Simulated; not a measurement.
# Cs3Ag: the cost of one run

Computed with an electronic-structure code (DFT PBE, scalar-relativistic, plane waves, PAW, unless a step's input says otherwise).

### Step 1. The starting structure

Symmetry: Fm-3m, No. 225, cubic system. The conventional cell has a = 6.404 Å, b = 6.404 Å, c = 6.404 Å, α = 90.00°, β = 90.00°, γ = 90.00°. Li (site symmetry -43m) is surrounded by 4 Li at 2.77 Å and 4 Ag at 2.77 Å. Li (site symmetry m-3m) is surrounded by 8 Li at 2.77 Å. Ag (site symmetry m-3m) has 8 Li at 2.77 Å as nearest neighbours.

As a file:

```
CELL_PARAMETERS angstrom
0.00000 3.20195 3.20195
3.20195 0.00000 3.20195
3.20195 3.20195 0.00000
ATOMIC_POSITIONS crystal
Li 0.25000 0.25000 0.25000
Li 0.75000 0.75000 0.75000
Li 0.50000 0.50000 0.50000
Ag 0.00000 0.00000 0.00000
```

The structure comes from the Materials Project (structure only).

### Step 2. Substitution of an element, cell strained: Li → Cs, first probe

What differs from the listed cell: Cs takes all sites of Li, and lengths are scaled by 1.395 as a first guess of the size; strain xx, yy, zz, yz, xz, xy = +1.7, +1.7, +1.7, +0.0, +0.0, +0.0 %.

Contents of input.yaml:

```yaml
crystal:
  lattice:
    - [0.0, 4.5417896712, 4.5417896712]
    - [4.5417896712, 0.0, 4.5417896712]
    - [4.5417896712, 4.5417896712, 0.0]
  atoms:
    - { symbol: Cs, position: [0.25, 0.25, 0.25] }
    - { symbol: Cs, position: [0.75, 0.75, 0.75] }
    - { symbol: Cs, position: [0.5, 0.5, 0.5] }
    - { symbol: Ag, position: [0.0, 0.0, 0.0] }
basis:
  ecutwfc: 420
kpoints:
  mp_grid: { grid: [4, 4, 4] }
hamiltonian:
  xc: pbe
scf:
  occupations: { method: gaussian, width: 0.1 }
output:
  forces: true
  stress: true
  eigenvalues: true
```

On the command line:

```console
$ dft run input.yaml --threads 1 --pin off --max-ram 1331MiB --backend cpu --events-out ev --progress --plain --runs-dir out
```

**Question.** How long does this run take on 1 thread of an x86-64 CPU, shared host, and how much memory does it need?

About 1.7 s, with a peak of 0.44 GiB.
